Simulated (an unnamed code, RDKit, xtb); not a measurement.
# Solving CH4FGaO+, step by step, part 2 of 2

Task: start from the formula CH4FGaO+ (charge +1, odd number of electrons), draw up candidate structures, narrow them down in stages, and characterise the one that lies lowest at 600 K.

xtb, the unnamed code and PySCF; isolated molecules. The steps go on from the part before.

### Step 9. Thermal terms of the finalists

At 600 K and 1 atm, ideal gas, rigid rotor and harmonic oscillator:

| label | SMILES | spin | point group | lowest mode (cm⁻¹) | zero-point (kcal/mol) | G − E (kcal/mol) |
| --- | --- | --- | --- | --- | --- | --- |
| c349a | C[OH+][Ga][F] | doublet | Cs | 99 | 35.1 | -11.7 |
| c098 | C[OH+][Ga][F] | doublet | Cs | 76 | 34.9 | -12.7 |
| c571 | [OH2+][Ga][CH2]F | doublet | Cs | 47 | 33.4 | -14.8 |

### Step 10. Energies at the top level

Each finalist gets a single point at CCSD(T)/def2-SVP + MP2/def2-TZVPP - MP2/def2-SVP.

c349a, CCSD(T)/def2-SVP:

The input, input.yaml:

```yaml
crystal:
  periodic: [false, false, false]
  atoms:
    - {symbol: C, position_ang: [0.079268, 0.461356, -0.626423]}
    - {symbol: F, position_ang: [3.052435, -0.033209, 0.222833]}
    - {symbol: Ga, position_ang: [3.025813, 0.633161, -1.377028]}
    - {symbol: O, position_ang: [1.088670, 0.827778, -1.625646]}
    - {symbol: H, position_ang: [0.630250, 0.072661, 0.236699]}
    - {symbol: H, position_ang: [-0.568203, -0.312739, -1.056047]}
    - {symbol: H, position_ang: [-0.483393, 1.363036, -0.355566]}
    - {symbol: H, position_ang: [0.693845, 1.184808, -2.437730]}
basis:
  gaussian: {orbitals: def2-SVP}
total_charge: 1
magnetization: {spin_polarized: true, initial_magnetization: 1}
correlation: {method: ccsd_t, frozen_orbitals: {C: 1, Ga: 9, O: 1, F: 1, H: 0}}
scf: {omitted_lower_state_checks: [cluster_reference]}
```

Run with:

```
dft run input.yaml --threads 2 --pin off --max-ram 4350MiB --events-out events.jsonl --progress --plain --runs-dir runs
```

The program printed, shortened:

```text
Warning: RAYON_NUM_THREADS=2 ignored (pool sized by the plan → 2); use --threads N
Functional definition: HF
  name "HF"
[...]
931 factors; integrals over basis functions are off by at most 1.1e-3 eV
[...]
mean field -58153.89190038 eV, -2137.1161092151 hartree, gradient 3.1e-6 eV, S^2 0.753169; 0 other end points of the search recorded, 0 dependent functions left out
12 core orbitals not correlated: weight in the atoms' cores, before any rotation towards them, 1.000 or more for the frozen orbitals, at most 0.000 for the correlated occupied ones
reference -58153.89190038 eV, -2137.1161092151 hartree; 17, 16 occupied and 65, 66 virtual orbitals, 931 factors
second order -18.99597207 eV of doubles, -0.00000000 eV of singles
cycle   1  -18.70775282 eV  change    2.9e-1 eV  update   1.1e-1
[...]
cycle  10  -19.36255388 eV  change    2.4e-6 eV  update   3.9e-5
perturbative correction -0.47084111 eV, -0.0173030915 hartree
Total energy: -58173.72529536 eV, -2137.8449730372 hartree
Checks for a lower state left out: cluster_reference
```

Run time: 20 s. Hardware: 2 threads of Intel Xeon Platinum 8488C (Sapphire Rapids), shared host; peak memory 0.76 GiB.

### Step 11. c349a at MP2/def2-TZVPP

Edit input.yaml of step 10 so:

```diff
@@ -12,6 +12,10 @@
 basis:
-  gaussian: {orbitals: def2-SVP}
+  gaussian:
+    orbitals: def2-TZVPP
 total_charge: 1
-magnetization: {spin_polarized: true, initial_magnetization: 1}
-correlation: {method: ccsd_t, frozen_orbitals: {C: 1, Ga: 9, O: 1, F: 1, H: 0}}
-scf: {omitted_lower_state_checks: [cluster_reference]}
+magnetization:
+  spin_polarized: true
+  initial_magnetization: 1
+correlation:
+  method: mp2
+  frozen_orbitals: {C: 1, Ga: 9, O: 1, F: 1, H: 0}
```

Run with:

```
dft run input.yaml --threads 2 --pin off --max-ram 4350MiB --events-out events.jsonl --progress --plain --runs-dir runs
```

The program printed:

```text
Warning: RAYON_NUM_THREADS=2 ignored (pool sized by the plan → 2); use --threads N
Functional definition: HF
  name "HF"
  exchange = exact_x
  correlation = 0
1228 factors; integrals over basis functions are off by at most 1.0e-3 eV
mean field evaluation 1: about -58159.2433 eV, gradient 4.8e1 eV
mean field evaluation 2: about -58159.2507 eV, gradient 4.8e1 eV
mean field evaluation 4: about -58167.7113 eV, gradient 3.7e0 eV
mean field evaluation 8: about -58167.8599 eV, gradient 2.6e-1 eV
mean field -58167.86092301 eV, -2137.6294613284 hartree, gradient 3.5e-6 eV, S^2 0.753285; 0 other end points of the search recorded, 0 dependent functions left out
12 core orbitals not correlated: weight in the atoms' cores, before any rotation towards them, 1.000 or more for the frozen orbitals, at most 0.000 for the correlated occupied ones
reference -58167.86092301 eV, -2137.6294613284 hartree; 17, 16 occupied and 168, 169 virtual orbitals, 1228 factors
second order -23.16300167 eV of doubles, -0.00000000 eV of singles
Total energy: -58191.02392468 eV, -2138.4806859391 hartree
```

Run time: 4.5 s. Hardware: 2 threads of Intel Xeon Platinum 8488C (Sapphire Rapids), shared host.

### Step 12. c098 at CCSD(T)/def2-SVP

The input, input.yaml:

```yaml
basis:
  gaussian: {orbitals: def2-SVP}
crystal:
  periodic: [false, false, false]
  atoms:
    - {symbol: C, position_ang: [1.315271, 0.884390, 0.053473]}
    - {symbol: F, position_ang: [-1.034417, -2.151732, 1.836955]}
    - {symbol: Ga, position_ang: [-1.258352, -0.617021, 1.067474]}
    - {symbol: O, position_ang: [0.631501, -0.231288, 0.692244]}
    - {symbol: H, position_ang: [0.546189, 1.604905, -0.246500]}
    - {symbol: H, position_ang: [1.850601, 0.513090, -0.829163]}
    - {symbol: H, position_ang: [2.000074, 1.341811, 0.778245]}
    - {symbol: H, position_ang: [1.244894, -0.925915, 0.993122]}
total_charge: 1
magnetization: {spin_polarized: true, initial_magnetization: 1}
correlation: {method: ccsd_t, frozen_orbitals: {C: 1, Ga: 9, O: 1, F: 1, H: 0}}
scf: {omitted_lower_state_checks: [cluster_reference]}
```

Run with:

```
dft run input.yaml --threads 2 --pin off --max-ram 4350MiB --events-out events.jsonl --progress --plain --runs-dir runs
```

The program printed, shortened:

```text
Warning: RAYON_NUM_THREADS=2 ignored (pool sized by the plan → 2); use --threads N
Functional definition: HF
  name "HF"
[...]
929 factors; integrals over basis functions are off by at most 1.1e-3 eV
[...]
mean field -58153.86338694 eV, -2137.1150613657 hartree, gradient 3.1e-6 eV, S^2 0.753132; 0 other end points of the search recorded, 0 dependent functions left out
12 core orbitals not correlated: weight in the atoms' cores, before any rotation towards them, 1.000 or more for the frozen orbitals, at most 0.000 for the correlated occupied ones
reference -58153.86338694 eV, -2137.1150613657 hartree; 17, 16 occupied and 65, 66 virtual orbitals, 929 factors
second order -18.98319433 eV of doubles, -0.00000000 eV of singles
cycle   1  -18.69755306 eV  change    2.9e-1 eV  update   1.1e-1
[...]
cycle  10  -19.35034083 eV  change    1.6e-6 eV  update   4.0e-5
perturbative correction -0.46822395 eV, -0.0172069130 hartree
Total energy: -58173.68195172 eV, -2137.8433801879 hartree
Checks for a lower state left out: cluster_reference
```

Run time: 19 s. Hardware: 2 threads of Intel Xeon Platinum 8488C (Sapphire Rapids), shared host; peak memory 0.77 GiB.

### Step 13. Putting it together

Energies in kcal/mol from c098; G adds the thermal terms to the CCSD(T)/def2-SVP + MP2/def2-TZVPP - MP2/def2-SVP energy.

| label | SMILES | spin | PBE0-D3(BJ)/def2-SVP | HF/def2-SVP | MP2/def2-SVP | CCSD(T)/def2-SVP + MP2/def2-TZVPP - MP2/def2-SVP | G | share at equilibrium | T1 |
| --- | --- | --- | --- | --- | --- | --- | --- | --- | --- |
| c098 | C[OH+][Ga][F] | doublet | 0.0 | 0.0 | 0.0 | 0.0 | 0.0 | 54.0 % | 0.015 |
| c349a | C[OH+][Ga][F] | doublet | -1.0 | -0.7 | -1.0 | -0.8 | 0.2 | 46.0 % | 0.015 |
| c571 | [OH2+][Ga][CH2]F | doublet | 13.2 | 23.3 | 25.0 | 17.9 | 15.9 | < 0.1 % | 0.015 |

Lowest found: c098, `C[OH+][Ga][F]`, a doublet of point group Cs. Bond lengths: F2–Ga3 1.731 Å, C1–O4 1.456 Å, Ga3–O4 1.965 Å, C1–H5 1.096 Å, C1–H6 1.097 Å, C1–H7 1.097 Å, O4–H8 0.974 Å. Angles: F2–Ga3–O4 97.7°, C1–O4–Ga3 133.3°, C1–O4–H8 112.7°, Ga3–O4–H8 114.0°, O4–C1–H5 107.1°, O4–C1–H6 108.8°, O4–C1–H7 108.8°, H5–C1–H6 110.2°, H5–C1–H7 110.2°, H6–C1–H7 111.6°.

```xyz
8

C     1.3153    0.8844    0.0535
F    -1.0344   -2.1517    1.8370
Ga   -1.2584   -0.6170    1.0675
O     0.6315   -0.2313    0.6922
H     0.5462    1.6049   -0.2465
H     1.8506    0.5131   -0.8292
H     2.0001    1.3418    0.7782
H     1.2449   -0.9259    0.9931
```

### Step 14. Density, orbitals and dipole (PBE0/def2-TZVPD)

Edit input.yaml of step 12 so:

```diff
@@ -1,3 +1,4 @@
 basis:
-  gaussian: {orbitals: def2-SVP}
+  gaussian:
+    orbitals: def2-TZVPD
 crystal:
@@ -14,4 +15,9 @@
 total_charge: 1
-magnetization: {spin_polarized: true, initial_magnetization: 1}
-correlation: {method: ccsd_t, frozen_orbitals: {C: 1, Ga: 9, O: 1, F: 1, H: 0}}
-scf: {omitted_lower_state_checks: [cluster_reference]}
+magnetization:
+  spin_polarized: true
+  initial_magnetization: 1
+hamiltonian:
+  xc: pbe0
+output:
+  forces: true
+  orbitals: {seedname: orbitals}
```

Run with:

```
dft run input.yaml --threads 2 --pin off --max-ram 4350MiB --events-out events.jsonl --progress --plain --runs-dir runs
```

The program printed, shortened:

```text
Warning: RAYON_NUM_THREADS=2 ignored (pool sized by the plan → 2); use --threads N
Functional definition: PBE0
  name "PBE0"
[...]
1183 factors; their error is unknown
[...]
mean field -58226.68842957 eV, -2139.7913323198 hartree, gradient 7.8e-5 eV, S^2 0.752102; 0 other end points of the search recorded, 0 dependent functions left out
[...]
reference -58226.68846593 eV, -2139.7913336560 hartree; 29, 28 occupied and 178, 179 virtual orbitals, 1183 factors
Total energy: -58226.68846593 eV, -2139.7913336560 hartree
Atom 0 at     1.315271     0.884390     0.053473 Å, force     0.216204     0.347058    -0.199034 eV/Å
Atom 1 at    -1.034417    -2.151732     1.836955 Å, force    -0.032576     0.132665    -0.065178 eV/Å
Atom 2 at    -1.258352    -0.617021     1.067474 Å, force     0.150106    -0.115965     0.045577 eV/Å
Atom 3 at     0.631501    -0.231288     0.692244 Å, force    -0.059023    -0.282247     0.151039 eV/Å
Atom 4 at     0.546189     1.604905    -0.246500 Å, force     0.190611    -0.199208     0.085023 eV/Å
Atom 5 at     1.850601     0.513090    -0.829163 Å, force    -0.149950     0.085354     0.246532 eV/Å
Atom 6 at     2.000074     1.341811     0.778245 Å, force    -0.190261    -0.138360    -0.187522 eV/Å
Atom 7 at     1.244894    -0.925915     0.993122 Å, force    -0.125110     0.170704    -0.076437 eV/Å
Dipole moment:     0.486895     0.734911    -0.423908 e Å
```

Run time: 9 s. Hardware: 2 threads of Intel Xeon Platinum 8488C (Sapphire Rapids), shared host; peak memory 0.68 GiB.

### Step 15. Frequencies after a tight-binding relaxation (GFN2-xTB)

The input, start.xyz:

```xyz
8
c098
C      1.315271     0.884390     0.053473
F     -1.034417    -2.151732     1.836955
Ga    -1.258352    -0.617021     1.067474
O      0.631501    -0.231288     0.692244
H      0.546189     1.604905    -0.246500
H      1.850601     0.513090    -0.829163
H      2.000074     1.341811     0.778245
H      1.244894    -0.925915     0.993122
```

Run with:

```
xtb start.xyz --gfn 2 --ohess tight --chrg 1 --uhf 1
```

The program printed, shortened:

```text
* xtb version 6.7.1
[...]
          :  # basis functions                  26          :
[...]
          :  # electrons                        23          :
[...]
          :  Hamiltonian                  GFN2-xTB          :
[...]
          :  net charge                          1          :
          :  unpaired electrons                  1          :
[...]
   *** convergence criteria satisfied after 11 iterations ***
[...]
   *** GEOMETRY OPTIMIZATION CONVERGED AFTER 20 ITERATIONS ***
[...]
   *** convergence criteria satisfied after 3 iterations ***
[...]
         ::                     SUMMARY                     ::
         :::::::::::::::::::::::::::::::::::::::::::::::::::::
         :: total energy             -13.777618056830 Eh    ::
         :: gradient norm              0.000285545914 Eh/a0 ::
         :: HOMO-LUMO gap              7.384148884607 eV    ::
         ::.................................................::
         :: SCC energy               -13.849561601349 Eh    ::
         :: -> isotropic ES            0.127816368694 Eh    ::
         :: -> anisotropic ES         -0.004496720595 Eh    ::
         :: -> anisotropic XC          0.003136254623 Eh    ::
         :: -> dispersion             -0.002698522700 Eh    ::
         :: repulsion energy           0.071943544519 Eh    ::
         :: add. restraining           0.000000000000 Eh    ::
         :: total charge               1.000000000000 e     ::
         :::::::::::::::::::::::::::::::::::::::::::::::::::::
[...]
        12        1.0000           -0.6393915             -17.3987 (HOMO)
        13                         -0.3680290             -10.0146 (LUMO)
[...]
     #   Z          covCN         q      C6AA      α(0)
     1   6 C        3.621    -0.009    21.206     6.639
     2   9 F        0.690    -0.193    11.180     3.948
     3  31 Ga       1.152     0.627   293.308    43.339
     4   8 O        2.115    -0.260    18.282     5.775
     5   1 H        0.924     0.141     1.458     1.888
     6   1 H        0.923     0.170     1.262     1.757
     7   1 H        0.924     0.130     1.538     1.940
     8   1 H        0.804     0.396     0.493     1.103
[...]
          | TOTAL ENERGY              -13.777618056829 Eh   |
          | TOTAL ENTHALPY            -13.719397730582 Eh   |
          | TOTAL FREE ENERGY         -13.759142515098 Eh   |
          | GRADIENT NORM               0.000285384069 Eh/α |
[...]
```

### Step 16. One electron fewer at the same geometry (PBE0/def2-TZVPD)

Edit input.yaml of step 14 so:

```diff
@@ -1,4 +1 @@
-basis:
-  gaussian:
-    orbitals: def2-TZVPD
 crystal:
@@ -14,10 +11,7 @@
     - {symbol: H, position_ang: [1.244894, -0.925915, 0.993122]}
-total_charge: 1
-magnetization:
-  spin_polarized: true
-  initial_magnetization: 1
+basis:
+  gaussian:
+    orbitals: def2-TZVPD
+total_charge: 2
 hamiltonian:
   xc: pbe0
-output:
-  forces: true
-  orbitals: {seedname: orbitals}
```

Run with:

```
dft run input.yaml --threads 2 --pin off --max-ram 4350MiB --events-out events.jsonl --progress --plain --runs-dir runs
```

The program printed:

```text
Warning: RAYON_NUM_THREADS=2 ignored (pool sized by the plan → 2); use --threads N
Functional definition: PBE0
  name "PBE0"
  parameter a = 0.25
  parameter kappa = 0.804
  parameter beta = 0.06672455060314922
  exchange = (1 - a)*pbe_x(kappa = kappa, mu = beta*pi^2/3) + a*exact_x
  correlation = pbe_c(beta = beta)
1183 factors; their error is unknown
mean field evaluation 1: about -58178.8275 eV, gradient 1.4e2 eV
mean field evaluation 2: about -57983.0140 eV, gradient 3.0e2 eV
mean field evaluation 4: about -58206.8035 eV, gradient 4.7e1 eV
mean field evaluation 8: about -58210.2718 eV, gradient 1.6e-1 eV
mean field evaluation 16: about -58210.4402 eV, gradient 2.5e-4 eV
mean field -58210.44021960 eV, -2139.1942216168 hartree, gradient 6.0e-5 eV, S^2 0.000000; 0 other end points of the search recorded, 0 dependent functions left out
reference -58210.44025561 eV, -2139.1942229401 hartree; 28, 28 occupied and 179, 179 virtual orbitals, 1183 factors
Total energy: -58210.44025561 eV, -2139.1942229401 hartree
```

Wall time 3.9 s (2 threads of Intel Xeon Platinum 8488C (Sapphire Rapids), shared host).

Difference from the parent: 16.25 eV. Only this spin of the product was run; a higher spin can lie lower.

### Step 17. One electron more at the same geometry (PBE0/def2-TZVPD)

The input, input.yaml:

```yaml
crystal:
  periodic: [false, false, false]
  atoms:
    - symbol: C
      position_ang: [1.315271, 0.884390, 0.053473]
    - symbol: F
      position_ang: [-1.034417, -2.151732, 1.836955]
    - symbol: Ga
      position_ang: [-1.258352, -0.617021, 1.067474]
    - symbol: O
      position_ang: [0.631501, -0.231288, 0.692244]
    - symbol: H
      position_ang: [0.546189, 1.604905, -0.246500]
    - symbol: H
      position_ang: [1.850601, 0.513090, -0.829163]
    - symbol: H
      position_ang: [2.000074, 1.341811, 0.778245]
    - symbol: H
      position_ang: [1.244894, -0.925915, 0.993122]
basis:
  gaussian: {orbitals: def2-TZVPD}
scf: {lower_state_search: off}
magnetization: {spin_polarized: false, initial_magnetization: 0}
hamiltonian: {xc: {name: PBE0}}
```

Run with:

```
dft run input.yaml --threads 2 --pin off --max-ram 4350MiB --events-out events.jsonl --progress --plain --runs-dir runs
```

The program printed, shortened:

```text
Warning: RAYON_NUM_THREADS=2 ignored (pool sized by the plan → 2); use --threads N
Functional definition: PBE0
  name "PBE0"
[...]
1183 factors; their error is unknown
[...]
mean field -58234.58929640 eV, -2140.0816838204 hartree, gradient 7.5e-7 eV, S^2 0.000000; 0 other end points of the search recorded, 0 dependent functions left out
reference -58234.58933862 eV, -2140.0816853720 hartree; 29, 29 occupied and 178, 178 virtual orbitals, 1183 factors
Total energy: -58234.58933862 eV, -2140.0816853720 hartree
Checks for a lower state left out: stability, starts, cluster_reference, orbital_swaps, neighbouring_geometries, increment
```

Run time: 2.8 s. Hardware: 2 threads of Intel Xeon Platinum 8488C (Sapphire Rapids), shared host.

Parent less the species with the added electron: 7.90 eV.

### Step 18. The quartet at the same geometry (PBE0/def2-TZVPD)

The input, input.yaml:

```yaml
crystal:
  periodic: [false, false, false]
  atoms:
    - {symbol: C, position_ang: [1.315271, 0.884390, 0.053473]}
    - {symbol: F, position_ang: [-1.034417, -2.151732, 1.836955]}
    - {symbol: Ga, position_ang: [-1.258352, -0.617021, 1.067474]}
    - {symbol: O, position_ang: [0.631501, -0.231288, 0.692244]}
    - {symbol: H, position_ang: [0.546189, 1.604905, -0.246500]}
    - {symbol: H, position_ang: [1.850601, 0.513090, -0.829163]}
    - {symbol: H, position_ang: [2.000074, 1.341811, 0.778245]}
    - {symbol: H, position_ang: [1.244894, -0.925915, 0.993122]}
basis:
  gaussian: {orbitals: def2-TZVPD}
total_charge: 1
magnetization: {spin_polarized: true, initial_magnetization: 3}
hamiltonian: {xc: pbe0}
```

Run with:

```
dft run input.yaml --threads 2 --pin off --max-ram 4350MiB --events-out events.jsonl --progress --plain --runs-dir runs
```

The program printed:

```text
Warning: RAYON_NUM_THREADS=2 ignored (pool sized by the plan → 2); use --threads N
Functional definition: PBE0
  name "PBE0"
  parameter a = 0.25
  parameter kappa = 0.804
  parameter beta = 0.06672455060314922
  exchange = (1 - a)*pbe_x(kappa = kappa, mu = beta*pi^2/3) + a*exact_x
  correlation = pbe_c(beta = beta)
1183 factors; their error is unknown
mean field evaluation 1: about -58199.0739 eV, gradient 7.3e1 eV
mean field evaluation 2: about -58108.3099 eV, gradient 1.6e2 eV
mean field evaluation 4: about -58201.3229 eV, gradient 5.6e1 eV
mean field evaluation 8: about -58214.9152 eV, gradient 2.8e1 eV
mean field evaluation 16: about -58219.3606 eV, gradient 4.1e-4 eV
mean field evaluation 32: about -58219.2096 eV, gradient 5.9e0 eV
mean field -58219.36058028 eV, -2139.5220388254 hartree, gradient 1.7e-5 eV, S^2 3.756555; 6 other end points of the search recorded, 0 dependent functions left out
reference -58219.36061635 eV, -2139.5220401507 hartree; 30, 27 occupied and 177, 180 virtual orbitals, 1183 factors
Total energy: -58219.36061635 eV, -2139.5220401507 hartree
```

Wall time 26 s (2 threads of Intel Xeon Platinum 8488C (Sapphire Rapids), shared host); peak memory 0.99 GiB.

It lies 7.33 eV above the doublet.

### Step 19. Results

This closing draws on all 2 parts.

| quantity | value |
| --- | --- |
| lowest structure found | C[OH+][Ga][F], doublet, Cs |
| next finalist | C[OH+][Ga][F], doublet, 0.2 kcal/mol higher in G |
| share at equilibrium, among the finalists | 54.0 % |
| funnel | 53 starts, 32 minima at GFN2-xTB, 6 screening runs, 4 rescued, 6 relaxed, 3 ranked |
| harmonic wavenumbers, lowest and highest (PBE0-D3(BJ)/def2-SVP) | 76 and 3749 cm⁻¹ |
| rotational constants, same geometry | 0.4204, 0.08577, 0.07225 cm⁻¹ |
| HOMO energy (highest over α and β) (PBE0/def2-TZVPD) | -13.72 eV |
| LUMO energy (lowest over α and β) (PBE0/def2-TZVPD) | -10.11 eV |
| vertical ionisation energy (to the singlet ion of charge +2) | 16.25 eV |
| vertical recombination energy (electron added) | 7.90 eV |
| vertical quartet less doublet | +7.33 eV |

In words: The search ends on `C[OH+][Ga][F]`. The next finalist is drawn with the same bonds. At 0.2 kcal/mol the two aren't resolved. PBE0-D3(BJ)/def2-SVP, HF/def2-SVP and MP2/def2-SVP already put its bonding pattern lowest among the structures in one piece. The search is not exhaustive (a finite list of starts, one conformer a finalist), so a lower isomer can't be ruled out. Patterns outside the rules of the enumeration were met only by chance.
